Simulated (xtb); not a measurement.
# C2H5SSe− (SMILES CSC[Se-]) at GFN2-xTB

Wanted: a geometry optimisation of C2H5SSe−. 

The calculation is run with xtb 6.7.1.

1 further run of the same task is left out (set aside as unsound or not needed).

**1. The system as given**

C2H5SSe− has 9 atoms, charge -1, and is taken as a singlet. SMILES: `CSC[Se-]`. All atoms were displaced at random from a relaxed shape. The run starts from this shape.

Bond lengths: C1–S2 1.991 Å, S2–C3 1.750 Å, C3–Se4 2.107 Å, C1–H5 1.264 Å, C1–H6 1.033 Å, C1–H7 1.027 Å, C3–H8 1.042 Å, C3–H9 1.022 Å. Some angles: C1–S2–C3 99.3°, S2–C3–Se4 116.1°, S2–C1–H5 97.3°, S2–C1–H6 112.5°, S2–C1–H7 108.1°, S2–C3–H8 107.8°, S2–C3–H9 113.4°, Se4–C3–H8 108.2°, Se4–C3–H9 105.6°, H5–C1–H6 102.4°.

**2. A structure relaxation at GFN2-xTB**

File xtb.inp:

```
$opt
   hessian=old
$end
```

File mol.xyz:

```xyz
9
start
C      0.06158000     1.40349000    -0.46709000
S      1.23094000     0.09402000     0.47188000
C      0.07246000    -1.19499000     0.71355000
Se    -0.86183000    -1.94026000    -1.02202000
H     -0.49491000     0.58618000    -1.25411000
H     -0.72778000     1.71965000     0.11916000
H      0.66368000     2.10702000    -0.91133000
H      0.56700000    -1.98377000     1.18047000
H     -0.68783000    -0.94396000     1.34871000
```

Run with:

```sh
xtb mol.xyz --chrg -1 --gfn2 --opt normal -I xtb.inp > xtb.out 2> xtb.err
```

Output:

```text
* xtb version 6.7.1
[...]
          :  # basis functions                  33          :
[...]
          :  # electrons                        26          :
[...]
          :  Hamiltonian                  GFN2-xTB          :
[...]
          :  net charge                         -1          :
          :  unpaired electrons                  0          :
[...]
   *** convergence criteria satisfied after 12 iterations ***
[...]
   *** GEOMETRY OPTIMIZATION CONVERGED AFTER 10 ITERATIONS ***
[...]
   *** convergence criteria satisfied after 3 iterations ***
[...]
         ::                     SUMMARY                     ::
         :::::::::::::::::::::::::::::::::::::::::::::::::::::
         :: total energy             -13.492485160530 Eh    ::
         :: gradient norm              0.000409648346 Eh/a0 ::
         :: HOMO-LUMO gap              3.281199291535 eV    ::
         ::.................................................::
         :: SCC energy               -13.598232220141 Eh    ::
         :: -> isotropic ES            0.106316046545 Eh    ::
         :: -> anisotropic ES         -0.001914840050 Eh    ::
         :: -> anisotropic XC          0.009261820025 Eh    ::
         :: -> dispersion             -0.006369175266 Eh    ::
         :: repulsion energy           0.105747059611 Eh    ::
         :: add. restraining           0.000000000000 Eh    ::
         :: total charge              -1.000000000000 e     ::
         :::::::::::::::::::::::::::::::::::::::::::::::::::::
[...]
        13        2.0000           -0.1945178              -5.2931 (HOMO)
        14                         -0.0739359              -2.0119 (LUMO)
[...]
     #   Z          covCN         q      C6AA      α(0)
     1   6 C        3.745    -0.012    20.861     6.515
     2  16 S        2.012    -0.302   154.164    20.898
     3   6 C        3.788     0.155    18.112     6.061
     4  34 Se       1.041    -0.984   261.547    28.340
     5   1 H        0.925     0.082     1.960     2.189
     6   1 H        0.925     0.021     2.719     2.579
     7   1 H        0.925     0.023     2.692     2.566
     8   1 H        0.925     0.013     2.835     2.633
     9   1 H        0.925     0.005     2.980     2.699
[...]
     #   Z sym  total        # sym  WBO       # sym  WBO       # sym  WBO
 ---------------------------------------------------------------------------
     1   6 C    3.979 --     2 S    1.015     6 H    0.988     7 H    0.986
                             5 H    0.971
     2  16 S    2.103 --     1 C    1.015     3 C    0.979
     3   6 C    3.960 --     4 Se   1.014     2 S    0.979     9 H    0.977
                             8 H    0.976
     4  34 Se   1.117 --     3 C    1.014
     5   1 H    0.993 --     1 C    0.971
     6   1 H    1.000 --     1 C    0.988
     7   1 H    0.999 --     1 C    0.986
     8   1 H    1.000 --     3 C    0.976
     9   1 H    1.000 --     3 C    0.977
 ---------------------------------------------------------------------------
[...]
molecular dipole:
                 x           y           z       tot (Debye)
 q only:        0.788       3.385       1.499
   full:        0.635       3.487       1.816      10.122
molecular quadrupole (traceless):
[...]
          | TOTAL ENERGY              -13.492485160530 Eh   |
          | GRADIENT NORM               0.000409648346 Eh/α |
          | HOMO-LUMO GAP               3.281199291535 eV   |
           -------------------------------------------------
[...]
```

Standard error:

```text
normal termination of xtb
```

It also wrote xtbopt.xyz:

```text
9
 energy: -13.492485160530 gnorm: 0.000409648346 xtb: 6.7.1
C            0.05479139392516        1.28404603406532       -0.47947611967686
S            1.16236452694406        0.17619886078782        0.42536879766155
C            0.02302178165139       -1.22139876666999        0.65939765956382
Se          -0.80865253258853       -1.97230728748292       -0.92591155685599
H           -0.43495451286571        0.68832069270143       -1.24665925651730
H           -0.68025484844254        1.70583786783440        0.20358270877618
H            0.65638497071498        2.06869173183257       -0.92722821727223
H            0.61706931556872       -1.99762040859548        1.13799857088243
H           -0.76646009490753       -0.88438872447315        1.33214741343841
```

Wall time 0.27 s (1 thread of Intel Xeon at 2.50GHz (Skylake/Cascade Lake), shared host).

The path in brief:

```
step  energy from the first frame kept (eV)
   0                                 0.0000
   1                                -0.8563
   2                                -0.9947
   3                                -1.0235
   4                                -1.0359
   5                                -1.0438
   6                                -1.0449
   7                                -1.0455
   8                                -1.0456
   9                                -1.0457
```

After the run. Bond lengths: C1–S2 1.809 Å, S2–C3 1.818 Å, C3–Se4 1.941 Å, C1–H5 1.088 Å, C1–H6 1.088 Å, C1–H7 1.085 Å, C3–H8 1.088 Å, C3–H9 1.091 Å. Some angles: C1–S2–C3 98.7°, S2–C3–Se4 117.4°, S2–C1–H5 107.0°, S2–C1–H6 109.7°, S2–C1–H7 108.0°, S2–C3–H8 105.2°, S2–C3–H9 107.2°, Se4–C3–H8 108.5°, Se4–C3–H9 108.2°, H5–C1–H6 110.5°.

**3. Outcome**

At GFN2-xTB:

```
                      quantity          value
       total energy at the end   -13.49249 Eh
                   HOMO energy       -5.29 eV
                   LUMO energy       -2.01 eV
                 HOMO–LUMO gap        3.28 eV
             dispersion energy  -16.72 kJ/mol
mean polarisability (D4 model)     74.5 bohr³
```

What this shows: At the final geometry: Bond lengths: C1–S2 1.809 Å, S2–C3 1.818 Å, C3–Se4 1.941 Å, C1–H5 1.088 Å, C1–H6 1.088 Å, C1–H7 1.085 Å, C3–H8 1.088 Å, C3–H9 1.091 Å. Some angles: C1–S2–C3 98.7°, S2–C3–Se4 117.4°, S2–C1–H5 107.0°, S2–C1–H6 109.7°, S2–C1–H7 108.0°, S2–C3–H8 105.2°, S2–C3–H9 107.2°, Se4–C3–H8 108.5°, Se4–C3–H9 108.2°, H5–C1–H6 110.5°. The optimisation took 10 steps and changed the energy by -1.046 eV. Mulliken charges run from -0.98 on Se4 to +0.15 on C3.
